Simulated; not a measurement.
# MgSi: one candidate of a structure search, part 2 of 2

Aim: relax a trial structure of MgSi and see where it ends.

DFT PBE, scalar-relativistic, plane waves, PAW.

## Step 4: Relaxation on the finer mesh

The end of the coarse run is made exact in the group found at a tolerance of 0.06 Å and reduced to its primitive cell.

Contents of input.yaml:

```yaml
crystal:
  lattice:
    - [2.7654303762, 0.0, 0.0]
    - [0.0, 2.7654303762, 0.0]
    - [0.0, 0.0, 10.8454602574]
  atoms:
    - { symbol: Mg, position: [0.0, 0.0, 0.3604482924] }
    - { symbol: Mg, position: [0.0, 0.0, 0.6395517076] }
    - { symbol: Si, position: [0.0, 0.0, 0.8882335341] }
    - { symbol: Si, position: [0.0, 0.0, 0.1117664659] }
basis:
  ecutwfc: 420
kpoints:
  mp_grid: { grid: [16, 16, 4] }
hamiltonian:
  xc: pbe
scf:
  occupations: { method: gaussian, width: 0.1 }
output:
  forces: true
  stress: true
  eigenvalues: true
  write_density: true
  write_potential: true
  elf: true
  volumetric_format: npy
relax:
  adjacent_minimum: "off"
  f_tol: 0.01
  max_steps: 80
  cell: { stress_tol: 0.05 }
```

Launch:

```sh
dft run input.yaml --threads 1 --pin off --max-ram 2048MiB --backend cpu --events-out ev --progress --plain --runs-dir out
```

What it wrote, cut to the lines that bear on the results:

```text
Warning: RAYON_NUM_THREADS=1 ignored (pool sized by the plan → 1); use --threads N
[...]
Pseudopotentials: kind: paw
Pseudopotential: Mg, paw, valence charge 10, recommended cutoff 420 eV (normal), Mg.paw
Pseudopotential: Si, paw, valence charge 4, recommended cutoff 420 eV (normal), Si.paw
Functional definition: PBE
[...]
Crystal: 4 atoms, lattice volume = 82.942 Å³
Basis set: ecut = 420 eV, 1665 PW (Γ), exchange–correlation on 40×40×150 points (8 copies of the dense FFT grid, shifted against one another)
Bands: 18, of which v1, the nominal top of the filled ones, is band 14 counted from 1 (13 counted from 0)
Symmetry: 16 space group operations
Space group: P4/mmm (ITA 123), of the structure as read, at distance tolerance 4.4e-5 Å
k-points: 135 of 1024
[...]
SCF iter   1: F=—  HF=-5117.227066 eV  |F-HF|=—  |Δ(HF+E_count)|=         —  Δρ=2.14e-3  dr2=1.93e-2  ethr=1.77e-3  ⟨swp⟩=5.3  Hψ=12311  notcnv=0
[...]
--- Band table (eV; the first three rows and the last of 135) ---
  k-point 0: bands = ["-69.8776", "-69.8769", "-36.6272", "-36.6160", "-36.5971", "-36.5971", "-36.5963", "-36.5963", "-5.2444", "-2.8581", "-0.3397", "2.0986", "2.1564", "7.6663", "7.6862", "12.1064", "12.1064", "13.3560"]
[...]
--- Relaxed structure (4 steps of the walk, 4 accepted, 1 SCFs on fresh bases) ---
  F+E_penalty+E_count = -5117.23720819 eV   max|allowed force component| = 2.085e-3 eV/Å   (the final SCF, on the basis selected at the relaxed cell)
  cell:  # Å, volume = 83.5573 Å³
    - [2.755453789866528, 6.201767105720089e-35, 0.0]
    - [6.201767105720089e-35, 2.755453789866528, 0.0]
    - [0.0, 0.0, 11.005198659244494]
  atoms:
    - { symbol: Mg, position: [-9.793553320319354e-36, -3.4005393473331085e-36, 0.3583221694628902] }
    - { symbol: Mg, position: [-9.793553320319354e-36, -3.4005393473331085e-36, 0.6416778305371099] }
    - { symbol: Si, position: [9.793553320319354e-36, 3.4005393473331085e-36, 0.8915323211485691] }
    - { symbol: Si, position: [9.793553320319354e-36, 3.4005393473331085e-36, 0.10846767885143106] }
```

Run time: 51 s. Hardware: 1 thread of Arm Neoverse V2, shared host; peak memory 0.45 GiB.

Step by step:

| step | energy from step 1 (eV/cell) | largest force component (eV/Å) | pressure (GPa) | volume (Å³) |
| --- | --- | --- | --- | --- |
| 1 | 0.0000 | 0.2801 | 0.01 | 82.94 |
| 2 | -0.0105 | 0.0980 | -0.13 | 83.74 |
| 3 | -0.0114 | 0.0336 | -0.04 | 83.56 |
| 4 | -0.0117 | 0.0022 | 0.00 | 83.56 |
| 5 | -0.0118 | 0.0021 | 0.00 | 83.56 |

Step 1 is the start. Step 5 repeats the geometry before it on a plane-wave basis chosen anew for that cell, so its energy need not be comparable with the rows above.

|  | before | after | change |
| --- | --- | --- | --- |
| a (Å) | 2.765 | 2.755 | -0.4 % |
| b (Å) | 2.765 | 2.755 | -0.4 % |
| c (Å) | 10.845 | 11.005 | +1.5 % |
| volume (Å³/atom) | 20.74 | 20.89 | +0.7 % |
| shortest distance (Å) | 2.424 | 2.387 | -1.5 % |
| space group (0.01 Å) | P4/mmm | P4/mmm | same |

Forces and stress were held to the start's 16 operations: a distortion of lower symmetry was not tested.

Density in a lattice plane of the grid's cell (edges 2.76 and 11.01 Å, at 0.000 of the third edge), which holds Mg and Si.

Ten even steps from ' ' (0.06 e/Å³) to '@' (27.97 e/Å³):
```
            
            
            
            
            
            
@@::      ::
::          
            
            
            
::          
@@::      ::
            
            
            
            
            
            
            
```
Columns run along the first of these edges and rows up along the second, over one cell in 6 and 20 even steps from the bottom left corner. Atoms in the plane (fractional): Mg at (1.00, 0.36), Mg at (1.00, 0.64), Si at (0.00, 0.89), Si at (0.00, 0.11).

ELF in the same plane.

Ten even steps from '0' (0.07) to '9' (0.90):
```
776467
648784
578787
986368
443234
201410
130603
420702
004540
443334
004540
420702
130603
201410
443234
986368
578787
648784
776467
984148
```
Columns run along the first of these edges and rows up along the second, over one cell in 6 and 20 even steps from the bottom left corner. Atoms in the plane (fractional): Mg at (1.00, 0.36), Mg at (1.00, 0.64), Si at (0.00, 0.89), Si at (0.00, 0.11).

Both are smooth fields of the valence electrons: close to the nuclei they are not physical.

The highest ELF values outside the cores: 0.90 on the Si–Si line, 1.2 Å from Si; 0.87 on the Si–Mg line, 1.0 Å from Si; 0.70 between the atoms, 1.6 Å from Mg.

## Step 5: Changing settings: xc pbesol, dr2_threshold 1.0e-11, ecutwfc left out

Contents of input.yaml:

```yaml
crystal:
  lattice:
    - [2.7554537899, 0.0, 0.0]
    - [0.0, 2.7554537899, 0.0]
    - [0.0, 0.0, 11.0051986592]
  atoms:
    - { symbol: Mg, position: [0.0, 0.0, 0.3583221695] }
    - { symbol: Mg, position: [0.0, 0.0, 0.6416778305] }
    - { symbol: Si, position: [0.0, 0.0, 0.8915323211] }
    - { symbol: Si, position: [0.0, 0.0, 0.1084676789] }
kpoints:
  mp_grid: { grid: [16, 16, 4] }
hamiltonian:
  xc: pbesol
scf:
  occupations: { method: gaussian, width: 0.1 }
  convergence: { dr2_threshold: 1.0e-11 }
output:
  forces: true
  eigenvalues: true
  stress: true
```

Launch:

```sh
dft run input.yaml --threads 1 --pin off --max-ram 2048MiB --backend cpu --events-out ev --progress --plain --runs-dir out
```

What it wrote, cut to the lines that bear on the results:

```text
Warning: RAYON_NUM_THREADS=1 ignored (pool sized by the plan → 1); use --threads N
[...]
[... 3 set-up lines as earlier in the session ...]
Functional definition: PBEsol
[...]
Crystal: 4 atoms, lattice volume = 83.557 Å³
Basis set: ecut = 420 eV, 1681 PW (Γ), exchange–correlation on 40×40×150 points (8 copies of the dense FFT grid, shifted against one another)
Bands: 18, of which v1, the nominal top of the filled ones, is band 14 counted from 1 (13 counted from 0)
[... 2 set-up lines as earlier in the session ...]
k-points: 135 of 1024
[...]
SCF iter   1: F=—  HF=-5065.194729 eV  |F-HF|=—  |Δ(HF+E_count)|=         —  Δρ=3.06e-3  dr2=1.53e-2  ethr=1.77e-3  ⟨swp⟩=5.4  Hψ=12353  notcnv=0
[...]
SCF converged after 10 iterations
Free energy (F): -5065.190772 eV
[...]
E sigma→0 (E₀):  -5065.184794 eV
Entropy (-TS):   -0.011955 eV (-2.989 meV/atom)
Fermi energy:    6.100684 eV
[...]
--- Forces (eV/Å), atoms counted from 1 ---
  atom   1  Mg    -0.00000000     0.00000000    -0.02690983
  atom   2  Mg    -0.00000000     0.00000000     0.02690983
  atom   3  Si     0.00000000     0.00000000     0.02449492
  atom   4  Si     0.00000000     0.00000000    -0.02449492
[...]
--- Stress (GPa, compression-positive) ---
       -1.370821       0.000000       0.000000
        0.000000      -1.370821       0.000000
        0.000000       0.000000      -1.305767
  P = ⅓ Tr σ = -1.3491 GPa (-13.491 kbar)
--- Band table (eV; the first three rows and the last of 135) ---
  k-point 0: bands = ["-69.5814", "-69.5807", "-36.5198", "-36.5083", "-36.4899", "-36.4899", "-36.4891", "-36.4891", "-5.3017", "-2.9104", "-0.3996", "2.0436", "2.0926", "7.6043", "7.6228", "12.0381", "12.0381", "13.3029"]
[...]
```

Run time: 9.7 s. Hardware: 1 thread of Arm Neoverse V2, shared host; peak memory 0.42 GiB.

```
    run     ending   energy change  pressure (GPa)  gap (eV)  force (eV/Å)  cycles   time
 step 4  converged               -             0.0      0.00          0.00       -   51 s
variant  converged  not comparable            -1.3      0.00          0.03      10  9.7 s
```

After a change of functional the difference of the totals has no physical meaning; the pressure goes from 0.0 to -1.3 GPa and the largest force goes from 0.00 to 0.03 eV/Å. At this fixed cell a lower pressure means that this functional prefers a smaller volume than the reference.

## Step 6: Results

The summary covers parts 1 to 2. Changes of volume or cell count from the first structure of part 1.

| quantity | value |
| --- | --- |
| symmetry at the end (tolerance 0.05 Å) | space group P4/mmm (No. 123) |
| conventional cell | a = 2.755 Å, b = 2.755 Å, c = 11.005 Å, α = 90.00°, β = 90.00°, γ = 90.00° |
| volume | 20.89 Å³/atom |
| energy over the elements | +0.50 eV/atom |
| gap on the mesh | none (metal) |

What this shows: The space group P4/mmm (No. 123) is kept, and the volume per atom shrinks by 10.3 % from the first guess. The formation energy is positive, so the separate elements lie lower. No finished test with a distortion of lower symmetry is shown, so the end may be a saddle point.
